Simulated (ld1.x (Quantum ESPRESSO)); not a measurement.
# Manganese: generating and testing a TM potential

Task: generate the file, and judge it by its errors in other configurations, its logarithmic derivatives, its ghosts and its cutoff.

Method: ld1.x (Quantum ESPRESSO) 7.5, LDA (PW92), scalar-relativistic.

### Step 1. The design

The settings as typed:

* element: manganese (Mn, Z = 25)
* type: norm-conserving Troullier–Martins (Kleinman–Bylander form)
* frozen core: [Ar]
* valence charge: 7
* reference configuration: 3d5 4s2 4p0
* partial waves: 4s (bound): rc 2.10 bohr; 4p (bound, empty): rc 2.45 bohr; 3d (bound): rc 1.60 bohr
* local potential: all-electron potential smoothed inside 1.25 bohr (lloc = -1)
* core correction: Bessel-smoothed model core inside 1.50 bohr

The outer shells as boxes (Hund's rule for the drawing; the calculation is spin-unpolarised):

```
[Ar] core
3d [↑ ][↑ ][↑ ][↑ ][↑ ]
4s [↑↓]
4p [  ][  ][  ]
```

An earlier all-electron run gives the scale for the radii.

All-electron outer shells of the reference configuration (LDA (PW92), scalar-relativistic, ld1.x):

| shell | level (eV) | outermost node (bohr) | outermost maximum (bohr) |
| --- | --- | --- | --- |
| 3s | -85.41 | 0.34 | 0.74 |
| 3p | -54.49 | 0.31 | 0.75 |
| 3d | -7.01 | – | 0.75 |
| 4s | -5.28 | 1.06 | 2.47 |
| 4p | -1.47 | 1.16 | 3.38 |

### Step 2. Generating the potential

The input, Mn.in:

```
 &input
   title='Mn', zed=25., rel=1, dft='PW', iswitch=3,
   config='[Ar] 3d5 4s2 4p0',
   nld=3, rlderiv=2.65, eminld=-3.0, emaxld=5.0, deld=0.02
 /
 &inputp
   pseudotype=2, tm=.true., lloc=-1, rcloc=1.25,
   nlcc=.true., new_core_ps=.true., rcore=1.50,
   file_pseudopw='Mn.UPF', file_wfcaegen='ae.wfc', file_wfcncgen='nc.wfc', file_beta='beta', file_chi='chi'
 /
3
4S  1  0   2.00   0.00  2.10  2.10  0.0
4P  2  1   0.00   0.00  2.45  2.45  0.0
3D  3  2   5.00   0.00  1.60  1.60  0.0
 &test
   configts(1)='3d5 4s2 4p0'
 /
```

Command:

```
ld1.x < Mn.in > Mn.out
```

Output in Mn.out (without the banner and most projector matrices):

```text
     Program LD1 v.7.5
     --------------------------- All-electron run ----------------------------

     Mn
     scalar relativistic calculation

     atomic number is 25.00
     dft =PW   lsd =0 sic =0 latt =0  beta=0.20 tr2=1.0E-14
     Exchange-correlation= PW
                           (   1   4   0   0   0   0   0)
     mesh =1187 r(mesh) = 100.09544 a.u. xmin = -7.00 dx = 0.01250
     1 Ry =  13.60569312 eV, c = 137.03599908

     n l     nl                  e(Ry)          e(Ha)          e(eV)
     1 0     1S 1( 2.00)      -471.4646      -235.7323     -6414.6023
     2 0     2S 1( 2.00)       -54.5507       -27.2753      -742.1997
     2 1     2P 1( 6.00)       -46.2867       -23.1433      -629.7626
     3 0     3S 1( 2.00)        -6.2773        -3.1387       -85.4073
     3 1     3P 1( 6.00)        -4.0049        -2.0025       -54.4897
     3 2     3D 1( 5.00)        -0.5152        -0.2576        -7.0091
     4 0     4S 1( 2.00)        -0.3883        -0.1941        -5.2828
     4 1     4P 1( 0.00)        -0.1081        -0.0540        -1.4703

     final scf error:  1.7E-15 reached in  31 iterations

     Etot =   -2312.282994 Ry,   -1156.141497 Ha,  -31460.212834 eV

     Ekin =    2336.655913 Ry,    1168.327956 Ha,   31791.823283 eV
     Encl =   -5524.265963 Ry,   -2762.132982 Ha,  -75161.467427 eV
     Eh   =     974.776183 Ry,     487.388092 Ha,   13262.505612 eV
     Exc  =     -99.449127 Ry,     -49.724563 Ha,   -1353.074302 eV

     normalization and overlap integrals

     s(1S/1S) =  1.000000  <r> =   0.0610  <r2> =    0.0050  r(max) =   0.0400
     s(2S/2S) =  1.000000  <r> =   0.2801  <r2> =    0.0927  r(max) =   0.2331
     s(2P/2P) =  1.000000  <r> =   0.2474  <r2> =    0.0753  r(max) =   0.1885
     s(3S/3S) =  1.000000  <r> =   0.8532  <r2> =    0.8413  r(max) =   0.7361
     s(3P/3P) =  1.000000  <r> =   0.9054  <r2> =    0.9685  r(max) =   0.7547
     s(3D/3D) =  1.000000  <r> =   1.2224  <r2> =    2.0235  r(max) =   0.7547
     s(4S/4S) =  1.000000  <r> =   3.0688  <r2> =   10.9442  r(max) =   2.4747
     s(4P/4P) =  1.000000  <r> =   4.4068  <r2> =   23.2062  r(max) =   3.3825

     ------------------------ End of All-electron run ------------------------

     --------------------- Generating NC pseudopotential ---------------------

      Generating local potential from pseudized AE potential:
      Matching radius rcloc =   1.2500

      Local pseudo, rcloc= 1.260 Estimated cut-off energy=    15.57 Ry

      Computing core charge for nlcc:

       r > 1.50 : true rho core
      Core charge pseudized with two Bessel functions
      Integrated core pseudo-charge :   7.13

      Wfc   4S  rcut= 2.077  Using Troullier-Martins method

      Wfc   4P  rcut= 2.475  Using Troullier-Martins method

      Wfc   3D  rcut= 1.618  Using Troullier-Martins method

     ------------------- End of pseudopotential generation -------------------

     [... the all-electron block is printed once more ...]


     Computing logarithmic derivative in   2.65089
     Computing logarithmic derivative in   2.65089
     Computing the partial wave expansion
     R is outside the sphere for l=    0 j= 0.00
     R is outside the sphere for l=    1 j= 0.00
     R is outside the sphere for l=    2 j= 0.00

     ---------------------- Testing the pseudopotential ----------------------

     Mn
     scalar relativistic calculation

     atomic number is 25.00   valence charge is  7.00
     dft =PW   lsd =0 sic =0 latt =0  beta=0.20 tr2=1.0E-14
     mesh =1187 r(mesh) = 100.09544 xmin = -7.00 dx = 0.01250

     n l     nl             e AE (Ry)        e PS (Ry)    De AE-PS (Ry)
     3 2     3D   1( 5.00)       -0.51516       -0.51516        0.00000
     1 0     4S   1( 2.00)       -0.38828       -0.38828        0.00000
     2 1     4P   1( 0.00)       -0.10807       -0.10806       -0.00000

     eps = 9.3E-15  iter =  5

     Etot =   -2312.282994 Ry,   -1156.141497 Ha,  -31460.212834 eV
     Etotps =   -39.973819 Ry,     -19.986910 Ha,    -543.871518 eV

     Ekin =      48.644278 Ry,      24.322139 Ha,     661.839119 eV
     Encl =     -82.622506 Ry,     -41.311253 Ha,   -1124.136465 eV
     Ehrt =      27.168770 Ry,      13.584385 Ha,     369.649945 eV
     Ecxc =     -19.509259 Ry,      -9.754629 Ha,    -265.436986 eV
     (Ecc =     -10.332296 Ry,      -5.166148 Ha,    -140.578055 eV)
     Epseu=     -13.655102 Ry,      -6.827551 Ha,    -185.787131 eV

     ---------------------- End of pseudopotential test ----------------------
```

Run time: 1.3 s. Hardware: 1 thread of Neoverse-V2, shared host. (Generation and the later configuration tests together.)

Partial waves on a coarse radial grid (AE all-electron, PS pseudo):

```csv
r (bohr),3d AE,3d PS
0.123,0.0934,0.0168
0.245,0.3431,0.1190
0.368,0.5912,0.3341
0.490,0.7628,0.6045
0.613,0.8558,0.8394
0.735,0.8864,0.9665
0.858,0.8761,0.9817
0.980,0.8418,0.9240
1.103,0.7941,0.8392
1.225,0.7410,0.7581
1.348,0.6859,0.6896
1.470,0.6322,0.6325
1.593,0.5804,0.5804
1.715,0.5321,0.5321
1.838,0.4868,0.4868
1.960,0.4454,0.4454
2.083,0.4070,0.4070
2.205,0.3720,0.3720
2.328,0.3398,0.3398
2.450,0.3106,0.3106
2.573,0.2837,0.2837
2.695,0.2594,0.2594
2.818,0.2370,0.2370
2.940,0.2167,0.2167
3.063,0.1979,0.1979
3.185,0.1810,0.1810
```

### Step 3. Transferability test

The input, Mn.test.in:

```
 &input
   title='Mn', zed=25., rel=1, dft='PW', iswitch=2,
   config='[Ar] 3d5 4s2 4p0'
 /
 &test
   file_pseudo='Mn.UPF', nconf=10,
   configts(1)='3d5 4s2 4p0',
   configts(2)='3d5 4s1 4p0',
   configts(3)='3d5 4s0 4p0',
   configts(4)='3d4 4s0 4p0',
   configts(5)='3d5 4s1 4p1',
   configts(6)='3d4 4s2 4p1',
   configts(7)='3d5 4s0 4p1',
   configts(8)='3d6 4s1 4p0',
   configts(9)='3d5 4s2 4p0', lsdts(9)=1,
   configts(10)='3d5 4s1 4p0', lsdts(10)=1
 /
```

Command:

```
ld1.x < Mn.test.in > Mn.test.out
```

Mn.test.out, the pseudopotential blocks, each with the warnings that came before it:

```text
     ---------------------- Testing the pseudopotential ----------------------

     Mn
     scalar relativistic calculation

     atomic number is 25.00   valence charge is  7.00
     dft =PW   lsd =0 sic =0 latt =0  beta=0.20 tr2=1.0E-14
     mesh =1187 r(mesh) = 100.09544 xmin = -7.00 dx = 0.01250

     n l     nl             e AE (Ry)        e PS (Ry)    De AE-PS (Ry)
     3 2     3D   1( 5.00)       -0.51516       -0.51516        0.00000
     1 0     4S   1( 2.00)       -0.38828       -0.38828        0.00000
     2 1     4P   1( 0.00)       -0.10807       -0.10806       -0.00000

     eps = 2.2E-15  iter =  6

     Etot =   -2312.282994 Ry,   -1156.141497 Ha,  -31460.212834 eV
     Etotps =   -39.973819 Ry,     -19.986910 Ha,    -543.871520 eV

     Ekin =      48.644278 Ry,      24.322139 Ha,     661.839116 eV
     Encl =     -82.622507 Ry,     -41.311253 Ha,   -1124.136469 eV
     Ehrt =      27.168770 Ry,      13.584385 Ha,     369.649948 eV
     Ecxc =     -19.509259 Ry,      -9.754629 Ha,    -265.436986 eV
     (Ecc =     -10.332296 Ry,      -5.166148 Ha,    -140.578055 eV)
     Epseu=     -13.655102 Ry,      -6.827551 Ha,    -185.787129 eV

     ---------------------- End of pseudopotential test ----------------------

     ---------------------- Testing the pseudopotential ----------------------

     Mn
     [...]
     n l     nl             e AE (Ry)        e PS (Ry)    De AE-PS (Ry)
     3 2     3D   1( 5.00)       -1.11826       -1.11492       -0.00335
     1 0     4S   1( 1.00)       -0.89400       -0.89492        0.00092
     2 1     4P   1( 0.00)       -0.54310       -0.54492        0.00182

     eps = 6.7E-17  iter =  7

     Etot =   -2311.647476 Ry,   -1155.823738 Ha,  -31451.566162 eV
     Etotps =   -39.337885 Ry,     -19.668942 Ha,    -535.219191 eV
     dEtot_ae =       0.635519 Ry
     dEtot_ps =       0.635934 Ry,   Delta E=      -0.000416 Ry

     [...]
     ---------------------- End of pseudopotential test ----------------------

     ---------------------- Testing the pseudopotential ----------------------

     Mn
     [...]
     n l     nl             e AE (Ry)        e PS (Ry)    De AE-PS (Ry)
     3 2     3D   1( 5.00)       -1.80966       -1.80315       -0.00651  !
     1 0     4S   1( 0.00)       -1.43895       -1.44338        0.00443
     2 1     4P   1( 0.00)       -1.02183       -1.03992        0.01809  !

     eps = 8.2E-18  iter =  7

     Etot =   -2310.481058 Ry,   -1155.240529 Ha,  -31435.696246 eV
     Etotps =   -38.169127 Ry,     -19.084563 Ha,    -519.317426 eV
     dEtot_ae =       1.801936 Ry
     dEtot_ps =       1.804693 Ry,   Delta E=      -0.002757 Ry

     [...]
     ---------------------- End of pseudopotential test ----------------------

     Warning: n=1, l=0 expected 0 nodes, found 1
     Warning: n=2, l=1 expected 0 nodes, found 1
     ---------------------- Testing the pseudopotential ----------------------

     Mn
     [...]
     n l     nl             e AE (Ry)        e PS (Ry)    De AE-PS (Ry)
     3 2     3D   1( 4.00)       -3.04968       -3.08547        0.03579  !
     1 0     4S   1( 0.00)       -2.21712       -2.21712        0.00000
     2 1     4P   1( 0.00)       -1.71334       -2.19183        0.47850  !

     eps = 2.1E-15  iter =  7

     Etot =   -2308.069150 Ry,   -1154.034575 Ha,  -31402.880565 eV
     Etotps =   -35.745503 Ry,     -17.872751 Ha,    -486.342339 eV
     dEtot_ae =       4.213844 Ry
     dEtot_ps =       4.228317 Ry,   Delta E=      -0.014473 Ry

     [...]
     ---------------------- End of pseudopotential test ----------------------

     ---------------------- Testing the pseudopotential ----------------------

     Mn
     [...]
     n l     nl             e AE (Ry)        e PS (Ry)    De AE-PS (Ry)
     3 2     3D   1( 5.00)       -0.62948       -0.62796       -0.00152
     1 0     4S   1( 1.00)       -0.46169       -0.46149       -0.00020
     2 1     4P   1( 1.00)       -0.16458       -0.16444       -0.00015

     eps = 4.5E-15  iter =  8

     Etot =   -2311.994649 Ry,   -1155.997324 Ha,  -31456.289693 eV
     Etotps =   -39.685434 Ry,     -19.842717 Ha,    -539.947843 eV
     dEtot_ae =       0.288345 Ry
     dEtot_ps =       0.288385 Ry,   Delta E=      -0.000039 Ry

     [...]
     ---------------------- End of pseudopotential test ----------------------

     ---------------------- Testing the pseudopotential ----------------------

     Mn
     [...]
     n l     nl             e AE (Ry)        e PS (Ry)    De AE-PS (Ry)
     3 2     3D   1( 4.00)       -0.97283       -0.95336       -0.01947  !
     1 0     4S   1( 2.00)       -0.53965       -0.52088       -0.01876  !
     2 1     4P   1( 1.00)       -0.20060       -0.19631       -0.00429

     eps = 7.1E-15  iter = 13

     Etot =   -2311.700227 Ry,   -1155.850113 Ha,  -31452.283878 eV
     Etotps =   -39.384555 Ry,     -19.692278 Ha,    -535.854174 eV
     dEtot_ae =       0.582768 Ry
     dEtot_ps =       0.589264 Ry,   Delta E=      -0.006497 Ry

     [...]
     ---------------------- End of pseudopotential test ----------------------

     ---------------------- Testing the pseudopotential ----------------------

     Mn
     [...]
     n l     nl             e AE (Ry)        e PS (Ry)    De AE-PS (Ry)
     3 2     3D   1( 5.00)       -1.21498       -1.20074       -0.01424  !
     1 0     4S   1( 0.00)       -0.95445       -0.95115       -0.00331
     2 1     4P   1( 1.00)       -0.59673       -0.59605       -0.00069

     eps = 6.5E-15  iter = 12

     Etot =   -2311.293580 Ry,   -1155.646790 Ha,  -31446.751161 eV
     Etotps =   -38.985619 Ry,     -19.492809 Ha,    -530.426366 eV
     dEtot_ae =       0.989415 Ry
     dEtot_ps =       0.988201 Ry,   Delta E=       0.001214 Ry

     [...]
     ---------------------- End of pseudopotential test ----------------------

     ---------------------- Testing the pseudopotential ----------------------

     Mn
     [...]
     n l     nl             e AE (Ry)        e PS (Ry)    De AE-PS (Ry)
     3 2     3D   1( 6.00)       -0.26506       -0.25715       -0.00791  !
     1 0     4S   1( 1.00)       -0.31847       -0.32344        0.00497
     2 1     4P   1( 0.00)       -0.07498       -0.07498        0.00000

     eps = 1.4E-15  iter = 10

     Etot =   -2312.312744 Ry,   -1156.156372 Ha,  -31460.617603 eV
     Etotps =   -39.995293 Ry,     -19.997646 Ha,    -544.163683 eV
     dEtot_ae =      -0.029750 Ry
     dEtot_ps =      -0.021474 Ry,   Delta E=      -0.008276 Ry

     [...]
     ---------------------- End of pseudopotential test ----------------------

     ---------------------- Testing the pseudopotential ----------------------

     Mn
     [...]
     n l     nl             e AE (Ry)        e PS (Ry)    De AE-PS (Ry)
     3 2     3D   1( 5.00)       -0.61095       -0.61536        0.00441
     1 0     4S   1( 1.00)       -0.41835       -0.41747       -0.00089
     2 1     4P   1( 0.00)       -0.12182       -0.12155       -0.00027
     3 2     3D   2( 0.00)       -0.30475       -0.26230       -0.04245  !
     1 0     4S   2( 1.00)       -0.34166       -0.34120       -0.00046
     2 1     4P   2( 0.00)       -0.09220       -0.09220        0.00000

     eps = 4.4E-15  iter = 14

     Etot =   -2312.668648 Ry,   -1156.334324 Ha,  -31465.459924 eV
     Etotps =   -40.421415 Ry,     -20.210707 Ha,    -549.961366 eV
     dEtot_ae =      -0.385654 Ry
     dEtot_ps =      -0.447595 Ry,   Delta E=       0.061941 Ry

     [...]
     ---------------------- End of pseudopotential test ----------------------

     ---------------------- Testing the pseudopotential ----------------------

     Mn
     [...]
     n l     nl             e AE (Ry)        e PS (Ry)    De AE-PS (Ry)
     3 2     3D   1( 5.00)       -1.21654       -1.21918        0.00264
     1 0     4S   1( 1.00)       -0.94481       -0.94404       -0.00077
     2 1     4P   1( 0.00)       -0.57849       -0.58075        0.00226
     3 2     3D   2( 0.00)       -0.87520       -0.82753       -0.04766  !
     1 0     4S   2( 0.00)       -0.76093       -0.75954       -0.00139
     2 1     4P   2( 0.00)       -0.44602       -0.44621        0.00020

     eps = 4.9E-15  iter = 10

     Etot =   -2312.111987 Ry,   -1156.055994 Ha,  -31457.886166 eV
     Etotps =   -39.865528 Ry,     -19.932764 Ha,    -542.398146 eV
     dEtot_ae =       0.171007 Ry
     dEtot_ps =       0.108291 Ry,   Delta E=       0.062716 Ry

     [...]
     ---------------------- End of pseudopotential test ----------------------
```

Energies count from the reference configuration 3d5 4s2 4p0; the error is all-electron less pseudo. Spin-polarised rows fill open shells by Hund's rule and count from the unpolarised reference. A star marks tests that logged a warning.

```csv
valence configuration,charge,ΔE all-electron (eV),error AE − PS (meV)
3d5 4s1 4p0,+1,8.647,-5.7
3d5 4s0 4p0,+2,24.517,-38
3d4 4s0 4p0 *,+3,57.332,-197
3d5 4s1 4p1,0,3.923,-0.5
3d4 4s2 4p1,0,7.929,-88
3d5 4s0 4p1,+1,13.462,+17
3d6 4s1 4p0,0,-0.405,-113
3d5 4s2 4p0 (spin-polarised),0,-5.247,+843
3d5 4s1 4p0 (spin-polarised),+1,2.327,+853
```

### Step 4. Does it scatter like the atom?

Taken from the files of the generation run. The phase is arctan(r·u′/u) with u = r·R, unwrapped, with energies in Ry. A pole is an energy at which the radial function vanishes at the test radius. The pseudo phase is shifted by a multiple of π to meet the all-electron one at the reference energy. Levels narrower than the energy grid can be missing from the poles. The last column is the largest difference on the grid between −1 and +1 Ry.

```tsv
channel	radius (bohr)	reference (Ry)	poles AE	poles PS	window around the reference with phases within 0.05 rad (Ry)	largest difference near zero (rad)
s	2.65	-0.39	1.52	1.43	below 2.8	0.007
p	2.65	-0.11	2.47	0.53, 2.86	below 0.2	2.900
d	2.65	-0.52	-0.37, 4.08	-0.37, 4.29	below 1.3	0.012
```

Phases (rad) along the scan:

```csv
E (Ry),p AE,p PS,d AE,d PS
-3.00,1.342,1.333,1.356,1.356
-2.52,1.316,1.308,1.336,1.336
-2.04,1.281,1.273,1.309,1.309
-1.56,1.231,1.223,1.266,1.266
-1.08,1.150,1.142,1.171,1.171
-0.60,0.994,0.987,-0.101,-0.100
-0.12,0.599,0.599,-1.771,-1.770
0.36,-0.404,-0.587,-1.936,-1.933
0.84,-1.110,-4.010,-2.144,-2.132
1.32,-1.359,-4.415,-2.649,-2.598
1.80,-1.477,-4.564,-3.718,-3.629
2.28,-1.549,-4.646,-4.291,-4.248
2.76,-1.602,-4.703,-4.502,-4.476
3.24,-1.649,-4.748,-4.607,-4.587
3.72,-1.696,-4.790,-4.674,-4.655
4.20,-1.753,-4.834,-4.725,-4.704
4.68,-1.835,-4.889,-4.769,-4.745
```

### Step 5. Plane-wave convergence, by spherical Bessel functions

A separate test, outside the generator: the pseudo-atom's Hamiltonian at the reference potential is diagonalised in spherical Bessel functions j_l(qr) that vanish at 20 bohr, with q² up to the cutoff.

All-electron valence levels (Ry): 4s -0.3883, 4p -0.1081, 3d -0.5152. The lowest levels of each channel (Ry) by cutoff; the last column sums, over occupied levels, occupation times the distance from the level at 400 Ry. A positive value at high cutoff is not a bound level.

```csv
cutoff (Ry),s #1,s #2,p #1,d #1,f #1,Σ f·Δε (mRy)
8,-0.5807,-0.3689,-0.1078,0.0552,0.1114,2890.6
18,-4.2095,-0.3877,-0.1080,0.0522,0.1114,2837.6
40,-5.3367,-0.3882,-0.1081,-0.1229,0.1114,1961.5
60,-5.4005,-0.3883,-0.1081,-0.4446,0.1114,352.6
90,-5.4063,-0.3883,-0.1081,-0.5140,0.1114,5.6
110,-5.4064,-0.3883,-0.1081,-0.5150,0.1114,1.0
140,-5.4064,-0.3883,-0.1081,-0.5150,0.1114,0.7
180,-5.4064,-0.3883,-0.1081,-0.5151,0.1114,0.1
400,-5.4064,-0.3883,-0.1081,-0.5152,0.1114,0.0
```

The sum stays within 10 mRy from 90 Ry and within 1 mRy from 140 Ry. The sum leaves out empty levels, which can need more. Ghost test: ghost state, bound below the all-electron valence or empty levels of the same l: s at -73.6 eV.

### Step 6. Summary of results

| quantity | value |
| --- | --- |
| cutoffs for 10 and 1 mRy, occupied levels | 90 Ry and 140 Ry |
| bound ghosts | s at -73.56 eV |
| largest test error (AE − PS), unpolarised tests | -197 meV, for 3d4 4s0 4p0 (this test logged a warning) |
| largest phase difference near zero energy, channels read | 2.900 rad |

What this shows: It has a bound ghost (s), a state that the atom doesn't have, and that rules the file out. The worst unpolarised test, 3d4 4s0 4p0, is off by 197 meV on 57.3 eV; by total energies transferability rates as poor. That test lies far up in energy; among those under 40 eV, nearer to bonding, the largest error is 113 meV. The spin-polarised tests miss by far more, up to 853 meV (3d5 4s1 4p0). It counts as hard, with 90 Ry needed at the looser tolerance. The slowest occupied level is 3d: taken alone it needs 100 Ry to come within 1 mRy, against 18 Ry for 4s. Near zero energy the largest phase difference among the channels read is 2.90 rad, in the p channel. A step near π is an extra or missing state, not a misfit of shape. The pseudo curves have a pole with no partner nearby in the atom's: p at 0.53 Ry. At positive energy that is a spurious or a displaced resonance.
